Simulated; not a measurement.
# ThP (zincblende): from the first guess to the electronic structure

Aim: bring ThP (zincblende) to zero pressure, then compute its bands, density of states and charges. The cell was built by placing the elements on the sites of a structure type; the runs don't test whether it is the stable form.

Computed with an electronic-structure code (DFT LDA, scalar-relativistic, plane waves, PAW, unless a step's input says otherwise).

3 further runs of the same task are left out: 2 that didn't finish, 1 set aside as unsound or not needed.

### Step 1. The starting structure

The structure is cubic, space group F-43m (No. 216). Conventional cell: a = 6.883 Å, b = 6.883 Å, c = 6.883 Å, α = 90.00°, β = 90.00°, γ = 90.00°. Th (site symmetry -43m) has 4 P at 2.98 Å as nearest neighbours. P (site symmetry -43m) has 4 Th at 2.98 Å as nearest neighbours.

Structure file:

```cif
data_structure
_symmetry_space_group_name_H-M 'F-43m'
_symmetry_Int_Tables_number 216
_cell_length_a 6.8825
_cell_length_b 6.8825
_cell_length_c 6.8825
_cell_angle_alpha 90.000
_cell_angle_beta 90.000
_cell_angle_gamma 90.000
_cell_volume 326.02
loop_
_atom_site_label
_atom_site_type_symbol
_atom_site_symmetry_multiplicity
_atom_site_Wyckoff_symbol
_atom_site_fract_x
_atom_site_fract_y
_atom_site_fract_z
_atom_site_occupancy
Th1 Th 4 a 0.00000 0.00000 0.00000 1
P1 P 4 d 0.25000 0.25000 0.75000 1
```

### Step 2. At the starting volume (LDA, 6×6×6 mesh)

input.yaml reads:

```yaml
crystal:
  lattice:
    - [0.0, 3.4412542749, 3.4412542749]
    - [3.4412542749, 0.0, 3.4412542749]
    - [3.4412542749, 3.4412542749, 0.0]
  atoms:
    - { symbol: Th, position: [0.0, 0.0, 0.0] }
    - { symbol: P, position: [0.25, 0.25, 0.25] }
basis:
  ecutwfc: 420
  ecutrho_ratio: 4
kpoints:
  mp_grid: { grid: [6, 6, 6] }
hamiltonian:
  xc: lda
scf:
  occupations: { method: gaussian, width: 0.05 }
output:
  forces: true
  stress: true
  eigenvalues: true
```

On the command line:

```
$ dft run input.yaml --threads 4 --pin off --max-ram 4096MiB --backend cpu --events-out ev --progress --plain --runs-dir out
```

The program printed, shortened:

```text
Warning: RAYON_NUM_THREADS=4 ignored (pool sized by the plan → 4); use --threads N
[...]
Pseudopotentials: kind: paw
Pseudopotential: Th, paw, valence charge 12, recommended cutoff 420 eV (normal), Th.paw
Pseudopotential: P, paw, valence charge 5, recommended cutoff 420 eV (normal), P.paw
Functional definition: SPW92
[...]
Crystal: 2 atoms, lattice volume = 81.504 Å³
Basis set: ecut = 420 eV, 1639 PW (Γ)
Bands: 13, of which v1, the nominal top of the filled ones, is band 9 counted from 1 (8 counted from 0)
Symmetry: 24 space group operations
Space group: F-43m (ITA 216), of the structure as read, at distance tolerance 4.3e-5 Å
k-points: 16 of 216 (time reversal used)
[...]
SCF iter   1: F=—  HF=-13598.811643 eV  |F-HF|=—  |Δ(HF+E_count)|=         —  Δρ=4.73e-3  dr2=1.96e-2  ethr=1.77e-3  ⟨swp⟩=5.6  Hψ=1119  notcnv=0
[...]
SCF iter   6: F=-13598.808018 eV  HF=-13598.808018 eV  |F-HF|=8.69e-9  |Δ(HF+E_count)|=   1.03e-6  Δρ=8.50e-6  dr2=6.38e-8  ethr=5.88e-10  ⟨swp⟩=6.8  Hψ=1301  notcnv=0
[...]
SCF converged after 6 iterations
Free energy (F): -13598.808018 eV
[...]
E sigma→0 (E₀):  -13598.806100 eV
Entropy (-TS):   -0.003835 eV (-1.918 meV/atom)
Fermi energy:    6.883482 eV
[...]
--- Forces (eV/Å), atoms counted from 1 ---
  atom   1  Th     0.00000000     0.00000000    -0.00000000
  atom   2  P     -0.00000000     0.00000000    -0.00000000
[...]
--- Stress (GPa, compression-positive) ---
      -11.224687       0.000000      -0.000000
        0.000000     -11.224687       0.000000
       -0.000000       0.000000     -11.224687
  P = ⅓ Tr σ = -11.2247 GPa (-112.247 kbar)
--- Band table (eV; the first three rows and the last of 16) ---
  k-point 0: bands = ["-34.1187", "-11.7239", "-11.7239", "-11.7239", "-3.2203", "3.9705", "3.9705", "3.9705", "6.2010", "7.7004", "7.7004", "7.7004", "7.9744"]
[...]
```

Wall time 1.5 s (4 threads of Arm Neoverse N1, shared host); peak memory 0.34 GiB.

This gives: volume 40.752 Å³/atom, pressure -11.22 GPa, metallic.

### Step 3. Volume 38.715 Å³/atom (LDA, 6×6×6 mesh)

input.yaml: that of step 2 with these lines changed.

```diff
@@ -2,5 +2,5 @@
   lattice:
-    - [0.0, 3.4412542749, 3.4412542749]
-    - [3.4412542749, 0.0, 3.4412542749]
-    - [3.4412542749, 3.4412542749, 0.0]
+    - [0.0, 3.3829166613, 3.3829166613]
+    - [3.3829166613, 0.0, 3.3829166613]
+    - [3.3829166613, 3.3829166613, 0.0]
   atoms:
```

On the command line:

```
$ dft run input.yaml --threads 4 --pin off --max-ram 4096MiB --backend cpu --events-out ev --progress --plain --runs-dir out
```

The program printed, shortened:

```text
Warning: RAYON_NUM_THREADS=4 ignored (pool sized by the plan → 4); use --threads N
[...]
Pseudopotentials: kind: paw
Pseudopotential: Th, paw, valence charge 12, recommended cutoff 420 eV (normal), Th.paw
Pseudopotential: P, paw, valence charge 5, recommended cutoff 420 eV (normal), P.paw
Functional definition: SPW92
[...]
Crystal: 2 atoms, lattice volume = 77.429 Å³
Basis set: ecut = 420 eV, 1459 PW (Γ)
Bands: 13, of which v1, the nominal top of the filled ones, is band 9 counted from 1 (8 counted from 0)
Symmetry: 24 space group operations
Space group: F-43m (ITA 216), of the structure as read, at distance tolerance 4.3e-5 Å
k-points: 16 of 216 (time reversal used)
[...]
SCF iter   1: F=—  HF=-13599.080430 eV  |F-HF|=—  |Δ(HF+E_count)|=         —  Δρ=4.51e-3  dr2=1.58e-2  ethr=1.77e-3  ⟨swp⟩=5.7  Hψ=1116  notcnv=0
[...]
SCF iter   7: F=-13599.077205 eV  HF=-13599.077205 eV  |F-HF|=5.71e-10  |Δ(HF+E_count)|=   1.10e-8  Δρ=2.72e-6  dr2=9.33e-9  ethr=5.88e-10  ⟨swp⟩=8.2  Hψ=1114  notcnv=0
[...]
SCF converged after 7 iterations
Free energy (F): -13599.077205 eV
[...]
E sigma→0 (E₀):  -13599.075076 eV
Entropy (-TS):   -0.004257 eV (-2.129 meV/atom)
Fermi energy:    7.384713 eV
[...]
--- Forces (eV/Å), atoms counted from 1 ---
  atom   1  Th     0.00000000     0.00000000    -0.00000000
  atom   2  P     -0.00000000     0.00000000     0.00000000
[...]
--- Stress (GPa, compression-positive) ---
       -9.861983       0.000000      -0.000000
        0.000000      -9.861983       0.000000
       -0.000000       0.000000      -9.861983
  P = ⅓ Tr σ = -9.8620 GPa (-98.620 kbar)
--- Band table (eV; the first three rows and the last of 16) ---
  k-point 0: bands = ["-33.4634", "-11.0916", "-11.0916", "-11.0916", "-2.8443", "4.3605", "4.3605", "4.3605", "6.7286", "8.3163", "8.3163", "8.3163", "8.5321"]
[...]
```

Wall time 1.4 s (4 threads of Arm Neoverse N1, shared host); peak memory 0.34 GiB.

This gives: volume 38.715 Å³/atom, pressure -9.86 GPa, a metal on this mesh.

### Step 4. Volume 36.779 Å³/atom (LDA, 6×6×6 mesh)

input.yaml: that of step 3 with these lines changed.

```diff
@@ -2,5 +2,5 @@
   lattice:
-    - [0.0, 3.3829166613, 3.3829166613]
-    - [3.3829166613, 0.0, 3.3829166613]
-    - [3.3829166613, 3.3829166613, 0.0]
+    - [0.0, 3.3255680118, 3.3255680118]
+    - [3.3255680118, 0.0, 3.3255680118]
+    - [3.3255680118, 3.3255680118, 0.0]
   atoms:
```

On the command line:

```
$ dft run input.yaml --threads 4 --pin off --max-ram 4096MiB --backend cpu --events-out ev --progress --plain --runs-dir out
```

The program printed, shortened:

```text
Warning: RAYON_NUM_THREADS=4 ignored (pool sized by the plan → 4); use --threads N
[...]
Pseudopotentials: kind: paw
Pseudopotential: Th, paw, valence charge 12, recommended cutoff 420 eV (normal), Th.paw
Pseudopotential: P, paw, valence charge 5, recommended cutoff 420 eV (normal), P.paw
Functional definition: SPW92
[...]
Crystal: 2 atoms, lattice volume = 73.558 Å³
Basis set: ecut = 420 eV, 1459 PW (Γ)
Bands: 13, of which v1, the nominal top of the filled ones, is band 9 counted from 1 (8 counted from 0)
Symmetry: 24 space group operations
Space group: F-43m (ITA 216), of the structure as read, at distance tolerance 4.2e-5 Å
k-points: 16 of 216 (time reversal used)
[...]
SCF iter   1: F=—  HF=-13599.297494 eV  |F-HF|=—  |Δ(HF+E_count)|=         —  Δρ=4.22e-3  dr2=1.10e-2  ethr=1.77e-3  ⟨swp⟩=5.7  Hψ=1137  notcnv=0
[...]
SCF iter   7: F=-13599.294888 eV  HF=-13599.294888 eV  |F-HF|=7.06e-10  |Δ(HF+E_count)|=   1.72e-8  Δρ=1.59e-6  dr2=2.06e-9  ethr=5.88e-10  ⟨swp⟩=8.4  Hψ=1126  notcnv=0
[...]
SCF converged after 7 iterations
Free energy (F): -13599.294888 eV
[...]
E sigma→0 (E₀):  -13599.292448 eV
Entropy (-TS):   -0.004879 eV (-2.439 meV/atom)
Fermi energy:    7.908222 eV
[...]
--- Forces (eV/Å), atoms counted from 1 ---
  atom   1  Th     0.00000000     0.00000000    -0.00000000
  atom   2  P     -0.00000000     0.00000000     0.00000000
[...]
--- Stress (GPa, compression-positive) ---
       -8.059536      -0.000000      -0.000000
        0.000000      -8.059536       0.000000
       -0.000000       0.000000      -8.059536
  P = ⅓ Tr σ = -8.0595 GPa (-80.595 kbar)
--- Band table (eV; the first three rows and the last of 16) ---
  k-point 0: bands = ["-32.7830", "-10.4361", "-10.4361", "-10.4361", "-2.4489", "4.7698", "4.7698", "4.7698", "7.2749", "8.9539", "8.9539", "8.9539", "9.1107"]
[...]
```

Wall time 1.4 s (4 threads of Arm Neoverse N1, shared host); peak memory 0.34 GiB.

Read off: volume 36.779 Å³/atom, pressure -8.06 GPa, a metal on this mesh.

### Step 5. Stepping to 34.940 Å³/atom (LDA, 6×6×6 mesh)

input.yaml: that of step 4 with these lines changed.

```diff
@@ -2,5 +2,5 @@
   lattice:
-    - [0.0, 3.3255680118, 3.3255680118]
-    - [3.3255680118, 0.0, 3.3255680118]
-    - [3.3255680118, 3.3255680118, 0.0]
+    - [0.0, 3.2691915612, 3.2691915612]
+    - [3.2691915612, 0.0, 3.2691915612]
+    - [3.2691915612, 3.2691915612, 0.0]
   atoms:
```

On the command line:

```
$ dft run input.yaml --threads 4 --pin off --max-ram 4096MiB --backend cpu --events-out ev --progress --plain --runs-dir out
```

The program printed, shortened:

```text
Warning: RAYON_NUM_THREADS=4 ignored (pool sized by the plan → 4); use --threads N
[...]
Pseudopotentials: kind: paw
Pseudopotential: Th, paw, valence charge 12, recommended cutoff 420 eV (normal), Th.paw
Pseudopotential: P, paw, valence charge 5, recommended cutoff 420 eV (normal), P.paw
Functional definition: SPW92
[...]
Crystal: 2 atoms, lattice volume = 69.880 Å³
Basis set: ecut = 420 eV, 1363 PW (Γ)
Bands: 13, of which v1, the nominal top of the filled ones, is band 9 counted from 1 (8 counted from 0)
Symmetry: 24 space group operations
Space group: F-43m (ITA 216), of the structure as read, at distance tolerance 4.1e-5 Å
k-points: 16 of 216 (time reversal used)
[...]
SCF iter   1: F=—  HF=-13599.456666 eV  |F-HF|=—  |Δ(HF+E_count)|=         —  Δρ=4.04e-3  dr2=7.54e-3  ethr=1.77e-3  ⟨swp⟩=5.8  Hψ=1156  notcnv=0
[...]
SCF iter   7: F=-13599.454560 eV  HF=-13599.454560 eV  |F-HF|=1.12e-9  |Δ(HF+E_count)|=   4.80e-9  Δρ=2.57e-6  dr2=8.80e-9  ethr=5.88e-10  ⟨swp⟩=7.4  Hψ=1033  notcnv=0
[...]
SCF converged after 7 iterations
Free energy (F): -13599.454560 eV
[...]
E sigma→0 (E₀):  -13599.451895 eV
Entropy (-TS):   -0.005329 eV (-2.665 meV/atom)
Fermi energy:    8.452616 eV
[...]
--- Forces (eV/Å), atoms counted from 1 ---
  atom   1  Th     0.00000000     0.00000000     0.00000000
  atom   2  P     -0.00000000     0.00000000     0.00000000
[...]
--- Stress (GPa, compression-positive) ---
       -5.737532       0.000000      -0.000000
       -0.000000      -5.737532       0.000000
       -0.000000       0.000000      -5.737532
  P = ⅓ Tr σ = -5.7375 GPa (-57.375 kbar)
--- Band table (eV; the first three rows and the last of 16) ---
  k-point 0: bands = ["-32.0752", "-9.7560", "-9.7560", "-9.7560", "-2.0316", "5.2001", "5.2001", "5.2001", "7.8413", "9.6147", "9.6147", "9.6147", "9.7112"]
[...]
```

Run time: 1.4 s. Hardware: 4 threads of Arm Neoverse N1, shared host; peak memory 0.33 GiB.

Result: volume 34.940 Å³/atom, pressure -5.74 GPa, a metal on this mesh.

### Step 6. Volume 33.193 Å³/atom (LDA, 6×6×6 mesh)

input.yaml: that of step 5 with these lines changed.

```diff
@@ -2,5 +2,5 @@
   lattice:
-    - [0.0, 3.2691915612, 3.2691915612]
-    - [3.2691915612, 0.0, 3.2691915612]
-    - [3.2691915612, 3.2691915612, 0.0]
+    - [0.0, 3.2137708282, 3.2137708282]
+    - [3.2137708282, 0.0, 3.2137708282]
+    - [3.2137708282, 3.2137708282, 0.0]
   atoms:
```

On the command line:

```
$ dft run input.yaml --threads 4 --pin off --max-ram 4096MiB --backend cpu --events-out ev --progress --plain --runs-dir out
```

The program printed, shortened:

```text
Warning: RAYON_NUM_THREADS=4 ignored (pool sized by the plan → 4); use --threads N
[...]
Pseudopotentials: kind: paw
Pseudopotential: Th, paw, valence charge 12, recommended cutoff 420 eV (normal), Th.paw
Pseudopotential: P, paw, valence charge 5, recommended cutoff 420 eV (normal), P.paw
Functional definition: SPW92
[...]
Crystal: 2 atoms, lattice volume = 66.386 Å³
Basis set: ecut = 420 eV, 1291 PW (Γ)
Bands: 13, of which v1, the nominal top of the filled ones, is band 9 counted from 1 (8 counted from 0)
Symmetry: 24 space group operations
Space group: F-43m (ITA 216), of the structure as read, at distance tolerance 4.0e-5 Å
k-points: 16 of 216 (time reversal used)
[...]
SCF iter   1: F=—  HF=-13599.552544 eV  |F-HF|=—  |Δ(HF+E_count)|=         —  Δρ=4.32e-3  dr2=9.58e-3  ethr=1.77e-3  ⟨swp⟩=5.8  Hψ=1152  notcnv=0
[...]
SCF iter   7: F=-13599.549319 eV  HF=-13599.549319 eV  |F-HF|=1.17e-8  |Δ(HF+E_count)|=   7.92e-9  Δρ=5.25e-6  dr2=2.77e-8  ethr=5.88e-10  ⟨swp⟩=7.6  Hψ=1140  notcnv=0
[...]
SCF converged after 7 iterations
Free energy (F): -13599.549319 eV
[...]
E sigma→0 (E₀):  -13599.546217 eV
Entropy (-TS):   -0.006204 eV (-3.102 meV/atom)
Fermi energy:    9.018070 eV
[...]
--- Forces (eV/Å), atoms counted from 1 ---
  atom   1  Th     0.00000000     0.00000000    -0.00000000
  atom   2  P     -0.00000000     0.00000000    -0.00000000
[...]
--- Stress (GPa, compression-positive) ---
       -2.825322      -0.000000      -0.000000
        0.000000      -2.825322       0.000000
       -0.000000       0.000000      -2.825322
  P = ⅓ Tr σ = -2.8253 GPa (-28.253 kbar)
--- Band table (eV; the first three rows and the last of 16) ---
  k-point 0: bands = ["-31.3400", "-9.0510", "-9.0510", "-9.0510", "-1.5901", "5.6525", "5.6525", "5.6525", "8.4279", "10.2987", "10.2987", "10.2987", "10.3344"]
[...]
```

Run time: 1.3 s. Hardware: 4 threads of Arm Neoverse N1, shared host; peak memory 0.33 GiB.

Result: volume 33.193 Å³/atom, pressure -2.83 GPa, metallic.

### Step 7. Volume 31.875 Å³/atom (LDA, 6×6×6 mesh)

input.yaml: that of step 6 with these lines changed.

```diff
@@ -2,5 +2,5 @@
   lattice:
-    - [0.0, 3.2137708282, 3.2137708282]
-    - [3.2137708282, 0.0, 3.2137708282]
-    - [3.2137708282, 3.2137708282, 0.0]
+    - [0.0, 3.170665955, 3.170665955]
+    - [3.170665955, 0.0, 3.170665955]
+    - [3.170665955, 3.170665955, 0.0]
   atoms:
```

On the command line:

```
$ dft run input.yaml --threads 4 --pin off --max-ram 4096MiB --backend cpu --events-out ev --progress --plain --runs-dir out
```

The program printed, shortened:

```text
Warning: RAYON_NUM_THREADS=4 ignored (pool sized by the plan → 4); use --threads N
[...]
Pseudopotentials: kind: paw
Pseudopotential: Th, paw, valence charge 12, recommended cutoff 420 eV (normal), Th.paw
Pseudopotential: P, paw, valence charge 5, recommended cutoff 420 eV (normal), P.paw
Functional definition: SPW92
[...]
Crystal: 2 atoms, lattice volume = 63.750 Å³
Basis set: ecut = 420 eV, 1243 PW (Γ)
Bands: 13, of which v1, the nominal top of the filled ones, is band 9 counted from 1 (8 counted from 0)
Symmetry: 24 space group operations
Space group: F-43m (ITA 216), of the structure as read, at distance tolerance 4.0e-5 Å
k-points: 16 of 216 (time reversal used)
[...]
SCF iter   1: F=—  HF=-13599.577597 eV  |F-HF|=—  |Δ(HF+E_count)|=         —  Δρ=4.52e-3  dr2=1.05e-2  ethr=1.77e-3  ⟨swp⟩=5.8  Hψ=1151  notcnv=0
[...]
SCF iter   7: F=-13599.573866 eV  HF=-13599.573866 eV  |F-HF|=8.61e-9  |Δ(HF+E_count)|=   3.82e-9  Δρ=4.59e-6  dr2=2.03e-8  ethr=5.88e-10  ⟨swp⟩=7.3  Hψ=1110  notcnv=0
[...]
SCF converged after 7 iterations
Free energy (F): -13599.573866 eV
[...]
E sigma→0 (E₀):  -13599.570356 eV
Entropy (-TS):   -0.007019 eV (-3.510 meV/atom)
Fermi energy:    9.480850 eV
[...]
--- Forces (eV/Å), atoms counted from 1 ---
  atom   1  Th     0.00000000     0.00000000    -0.00000000
  atom   2  P     -0.00000000     0.00000000     0.00000000
[...]
--- Stress (GPa, compression-positive) ---
       -0.071311       0.000000      -0.000000
       -0.000000      -0.071311       0.000000
       -0.000000       0.000000      -0.071311
  P = ⅓ Tr σ = -0.0713 GPa (-0.713 kbar)
--- Band table (eV; the first three rows and the last of 16) ---
  k-point 0: bands = ["-30.7423", "-8.4776", "-8.4776", "-8.4776", "-1.2230", "6.0260", "6.0260", "6.0260", "8.9053", "10.8430", "10.8430", "10.8536", "10.8536"]
[...]
```

Run time: 1.3 s. Hardware: 4 threads of Arm Neoverse N1, shared host; peak memory 0.32 GiB.

Read off: volume 31.875 Å³/atom, pressure -0.07 GPa, no gap.

### Step 8. The same volume on a finer mesh

input.yaml: that of step 7 with these lines changed.

```diff
@@ -12,3 +12,3 @@
 kpoints:
-  mp_grid: { grid: [6, 6, 6] }
+  mp_grid: { grid: [8, 8, 8] }
 hamiltonian:
```

On the command line:

```
$ dft run input.yaml --threads 4 --pin off --max-ram 4096MiB --backend cpu --events-out ev --progress --plain --runs-dir out
```

The program printed, shortened:

```text
Warning: RAYON_NUM_THREADS=4 ignored (pool sized by the plan → 4); use --threads N
[...]
Pseudopotentials: kind: paw
Pseudopotential: Th, paw, valence charge 12, recommended cutoff 420 eV (normal), Th.paw
Pseudopotential: P, paw, valence charge 5, recommended cutoff 420 eV (normal), P.paw
Functional definition: SPW92
[...]
Crystal: 2 atoms, lattice volume = 63.750 Å³
Basis set: ecut = 420 eV, 1243 PW (Γ)
Bands: 13, of which v1, the nominal top of the filled ones, is band 9 counted from 1 (8 counted from 0)
Symmetry: 24 space group operations
Space group: F-43m (ITA 216), of the structure as read, at distance tolerance 4.0e-5 Å
k-points: 29 of 512 (time reversal used)
[...]
SCF iter   1: F=—  HF=-13599.587419 eV  |F-HF|=—  |Δ(HF+E_count)|=         —  Δρ=4.40e-3  dr2=1.01e-2  ethr=1.77e-3  ⟨swp⟩=5.8  Hψ=2097  notcnv=0
[...]
SCF iter   6: F=-13599.583700 eV  HF=-13599.583700 eV  |F-HF|=2.98e-9  |Δ(HF+E_count)|=   2.99e-7  Δρ=6.77e-6  dr2=1.87e-8  ethr=5.88e-10  ⟨swp⟩=8.3  Hψ=2187  notcnv=0
[...]
SCF converged after 6 iterations
Free energy (F): -13599.583700 eV
[...]
E sigma→0 (E₀):  -13599.582628 eV
Entropy (-TS):   -0.002144 eV (-1.072 meV/atom)
Fermi energy:    9.427206 eV
[...]
--- Forces (eV/Å), atoms counted from 1 ---
  atom   1  Th     0.00000000     0.00000000     0.00000000
  atom   2  P     -0.00000000     0.00000000     0.00000000
[...]
--- Stress (GPa, compression-positive) ---
       -0.072723       0.000000      -0.000000
        0.000000      -0.072723       0.000000
       -0.000000       0.000000      -0.072723
  P = ⅓ Tr σ = -0.0727 GPa (-0.727 kbar)
--- Band table (eV; the first three rows and the last of 29) ---
  k-point 0: bands = ["-30.7450", "-8.4798", "-8.4798", "-8.4798", "-1.2212", "6.0270", "6.0270", "6.0270", "8.9049", "10.8419", "10.8419", "10.8508", "10.8508"]
[...]
```

Wall time 1.7 s (4 threads of Arm Neoverse N1, shared host); peak memory 0.35 GiB.

In short: volume 31.875 Å³/atom, pressure -0.07 GPa, a metal on this mesh.

### Step 9. Volume 31.748 Å³/atom

input.yaml: that of step 8 with these lines changed.

```diff
@@ -2,5 +2,5 @@
   lattice:
-    - [0.0, 3.170665955, 3.170665955]
-    - [3.170665955, 0.0, 3.170665955]
-    - [3.170665955, 3.170665955, 0.0]
+    - [0.0, 3.1664327511, 3.1664327511]
+    - [3.1664327511, 0.0, 3.1664327511]
+    - [3.1664327511, 3.1664327511, 0.0]
   atoms:
```

On the command line:

```
$ dft run input.yaml --threads 4 --pin off --max-ram 4096MiB --backend cpu --events-out ev --progress --plain --runs-dir out
```

The program printed, shortened:

```text
Warning: RAYON_NUM_THREADS=4 ignored (pool sized by the plan → 4); use --threads N
[...]
Pseudopotentials: kind: paw
Pseudopotential: Th, paw, valence charge 12, recommended cutoff 420 eV (normal), Th.paw
Pseudopotential: P, paw, valence charge 5, recommended cutoff 420 eV (normal), P.paw
Functional definition: SPW92
[...]
Crystal: 2 atoms, lattice volume = 63.495 Å³
Basis set: ecut = 420 eV, 1243 PW (Γ)
Bands: 13, of which v1, the nominal top of the filled ones, is band 9 counted from 1 (8 counted from 0)
Symmetry: 24 space group operations
Space group: F-43m (ITA 216), of the structure as read, at distance tolerance 4.0e-5 Å
k-points: 29 of 512 (time reversal used)
[...]
SCF iter   1: F=—  HF=-13599.587381 eV  |F-HF|=—  |Δ(HF+E_count)|=         —  Δρ=4.40e-3  dr2=1.00e-2  ethr=1.77e-3  ⟨swp⟩=5.8  Hψ=2102  notcnv=0
[...]
SCF iter   6: F=-13599.583580 eV  HF=-13599.583580 eV  |F-HF|=4.06e-9  |Δ(HF+E_count)|=   2.84e-7  Δρ=7.61e-6  dr2=2.57e-8  ethr=5.88e-10  ⟨swp⟩=8.6  Hψ=2188  notcnv=0
[...]
SCF converged after 6 iterations
Free energy (F): -13599.583580 eV
[...]
E sigma→0 (E₀):  -13599.582493 eV
Entropy (-TS):   -0.002176 eV (-1.088 meV/atom)
Fermi energy:    9.473776 eV
[...]
--- Forces (eV/Å), atoms counted from 1 ---
  atom   1  Th     0.00000000     0.00000000     0.00000000
  atom   2  P     -0.00000000     0.00000000    -0.00000000
[...]
--- Stress (GPa, compression-positive) ---
        0.229987       0.000000      -0.000000
        0.000000       0.229987       0.000000
       -0.000000       0.000000       0.229987
  P = ⅓ Tr σ = 0.2300 GPa (2.300 kbar)
--- Band table (eV; the first three rows and the last of 29) ---
  k-point 0: bands = ["-30.6842", "-8.4218", "-8.4218", "-8.4218", "-1.1839", "6.0648", "6.0648", "6.0648", "8.9531", "10.8931", "10.8931", "10.9071", "10.9071"]
[...]
```

Wall time 1.7 s (4 threads of Arm Neoverse N1, shared host); peak memory 0.35 GiB.

Result: volume 31.748 Å³/atom, pressure 0.23 GPa, no gap.

[end of part 1 of 2]
